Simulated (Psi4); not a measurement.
**UBP86/def2-QZVPP (density fitting, core potential, sweep point 6) run of InHF (SMILES [F][InH])**

What is the vertical doublet–quartet gap of InHF at UBP86/def2-QZVPP (density fitting, core potential, sweep point 6)? 

The calculation is run with Psi4 1.11.

**1. Starting point**

InHF has 3 atoms, charge 0, and is taken as a doublet. SMILES: `[F][InH]`. Geometry: relaxed at PBE0-D4/def2-TZVP.

Bond lengths: F1–In2 1.970 Å, In2–H3 1.779 Å. Angles: F1–In2–H3 113.8°.

**2. A single-point energy at UBP86/def2-QZVPP (density fitting, core potential, sweep point 6)**

File calc.in:

```
memory 1600 MB

molecule mol {
  0 2
  F      1.088400     0.989500     0.694300
  In    -0.522500     0.355100    -0.244800
  H     -0.576900    -1.409400    -0.462800
  symmetry c1
}

set basis def2-QZVPP
set reference uks
set puream true
set scf_type df
set dft_radial_points 99
set dft_spherical_points 590
set maxiter 150

e_tot = energy("bp86")
```

The run is started by

```bash
$ psi4 -n 1 calc.in calc.out
```

calc.out:

```text
[...]
    !!!  WARNING: ECP capability is in beta. Please check occupations closely.  !!!
[...]
  Running in c1 symmetry.
[...]
  Nuclear repulsion =   58.542473673905171
[...]
  Multiplicity = 2
[...]
  Nalpha       = 16
  Nbeta        = 15
[...]
    Number of basis functions: 169
[...]
   @DF-UKS iter   1:  -290.50698184740304   -7.74580e-01   4.85179e-03 ADIIS/DIIS
[...]
   @DF-UKS iter  10:  -290.74515268706944   -4.11354e-08   7.27918e-07 DIIS
[...]
   @S^2 Observed:                7.538316333E-01
[...]
    Orbital Energies [Eh]
    ---------------------
    Alpha Occupied:
       1A    -24.211164     2A     -4.497175     3A     -2.942430
       4A     -2.936038     5A     -2.932509     6A     -1.001438
       7A     -0.708712     8A     -0.705177     9A     -0.702580
      10A     -0.700704    11A     -0.695701    12A     -0.397919
      13A     -0.321821    14A     -0.306155    15A     -0.300682
      16A     -0.203945
    Alpha Virtual:
      17A     -0.101806    18A     -0.037323    19A      0.007583
      20A      0.029300    21A      0.043050    22A      0.045440
      23A      0.070967    24A      0.078960    25A      0.094890
[...]
  @DF-UKS Final Energy:  -290.74515268706944
   => Energetics <=
    Nuclear Repulsion Energy =             58.5424736739051710
    One-Electron Energy =                -592.2103088740029762
    Two-Electron Energy =                 270.5725205357406367
    DFT Exchange-Correlation Energy =     -27.6498380227122951
    Empirical Dispersion Energy =           0.0000000000000000
    VV10 Nonlocal Energy =                  0.0000000000000000
    Total Energy =                       -290.7451526870694352
[...]
 Multipole Moments:
 ------------------------------------------------------------------------------------
     Multipole            Electronic (a.u.)      Nuclear  (a.u.)        Total (a.u.)
 ------------------------------------------------------------------------------------
 L = 1.  Multiply by 2.5417464519 to convert [e a0] to [Debye]
 Dipole X            :        -17.1728137           16.1020080           -1.0708057
 Dipole Y            :         -3.2449880            3.0069949           -0.2379930
 Dipole Z            :         -0.0000001           -0.0000000           -0.0000001
 Magnitude           :                                                    1.0969347
[...]
```

Run time: 17 s. Hardware: 1 thread of Intel Xeon Platinum 8488C (Sapphire Rapids), shared host; peak memory 0.94 GiB.

**3. The quartet, same level**

File calc.in:

```
memory 1600 MB

molecule system {
  0 4
  F      1.088400     0.989500     0.694300
  In    -0.522500     0.355100    -0.244800
  H     -0.576900    -1.409400    -0.462800
  symmetry c1
}

set globals {
  basis                def2-QZVPP
  reference            uks
  puream               true
  scf_type             df
  dft_radial_points    99
  dft_spherical_points 590
  maxiter              150
}

energy("bp86")
```

The run is started by

```bash
$ psi4 -i calc.in -o calc.out -n 1
```

calc.out:

```text
[...]
    !!!  WARNING: ECP capability is in beta. Please check occupations closely.  !!!
[...]
  Running in c1 symmetry.
[...]
  Nuclear repulsion =   58.542473673905171
[...]
  Multiplicity = 4
[...]
  Nalpha       = 17
  Nbeta        = 14
[...]
    Number of basis functions: 169
[...]
   @DF-UKS iter   1:  -290.35803623389245   -6.25634e-01   4.11118e-03 DIIS/ADIIS
[...]
   @DF-UKS iter  11:  -290.54955696718844   -6.88448e-09   7.64397e-07 DIIS
[...]
   @S^2 Observed:                3.754991669E+00
[...]
    Orbital Energies [Eh]
    ---------------------
    Alpha Occupied:
       1A    -24.295117     2A     -4.516817     3A     -2.960742
       4A     -2.957264     5A     -2.951472     6A     -1.077925
       7A     -0.735718     8A     -0.725952     9A     -0.720603
      10A     -0.718533    11A     -0.717965    12A     -0.463276
      13A     -0.400782    14A     -0.373912    15A     -0.367434
      16A     -0.238380    17A     -0.125190
    Alpha Virtual:
      18A     -0.063886    19A     -0.014669    20A      0.006467
      21A      0.034430    22A      0.035261    23A      0.056759
      24A      0.057001    25A      0.079582    26A      0.088714
[...]
  @DF-UKS Final Energy:  -290.54955696718844
   => Energetics <=
    Nuclear Repulsion Energy =             58.5424736739051710
    One-Electron Energy =                -590.9784182200121450
    Two-Electron Energy =                 269.4744783390636940
    DFT Exchange-Correlation Energy =     -27.5880907601451497
    Empirical Dispersion Energy =           0.0000000000000000
    VV10 Nonlocal Energy =                  0.0000000000000000
    Total Energy =                       -290.5495569671884368
[...]
 Multipole Moments:
 ------------------------------------------------------------------------------------
     Multipole            Electronic (a.u.)      Nuclear  (a.u.)        Total (a.u.)
 ------------------------------------------------------------------------------------
 L = 1.  Multiply by 2.5417464519 to convert [e a0] to [Debye]
 Dipole X            :        -16.6278009           16.1020080           -0.5257929
 Dipole Y            :         -3.5323528            3.0069949           -0.5253578
 Dipole Z            :          0.0000001           -0.0000000            0.0000001
 Magnitude           :                                                    0.7432759
[...]
```

Wall time 18 s (1 thread of Intel Xeon Platinum 8488C (Sapphire Rapids), shared host); peak memory 0.94 GiB.

**4. Outcome**

At UBP86/def2-QZVPP (density fitting, core potential, sweep point 6):

| quantity | value |
| --- | --- |
| doublet: total energy | -290.74515 Eh |
| doublet: dipole moment | 2.79 D |
| doublet: HOMO energy (highest over α and β) | -5.55 eV |
| doublet: LUMO energy (lowest over α and β) | -4.46 eV |
| doublet: ⟨S²⟩ | 0.754 |
| quartet: total energy | -290.54956 Eh |
| quartet: dipole moment | 1.89 D |
| quartet: HOMO energy (highest over α and β) | -3.41 eV |
| quartet: ⟨S²⟩ | 3.755 |
| vertical energy of the quartet above the doublet | 5.322 eV |

What this shows: At this shape the quartet lies 5.32 eV (514 kJ/mol) above the doublet.
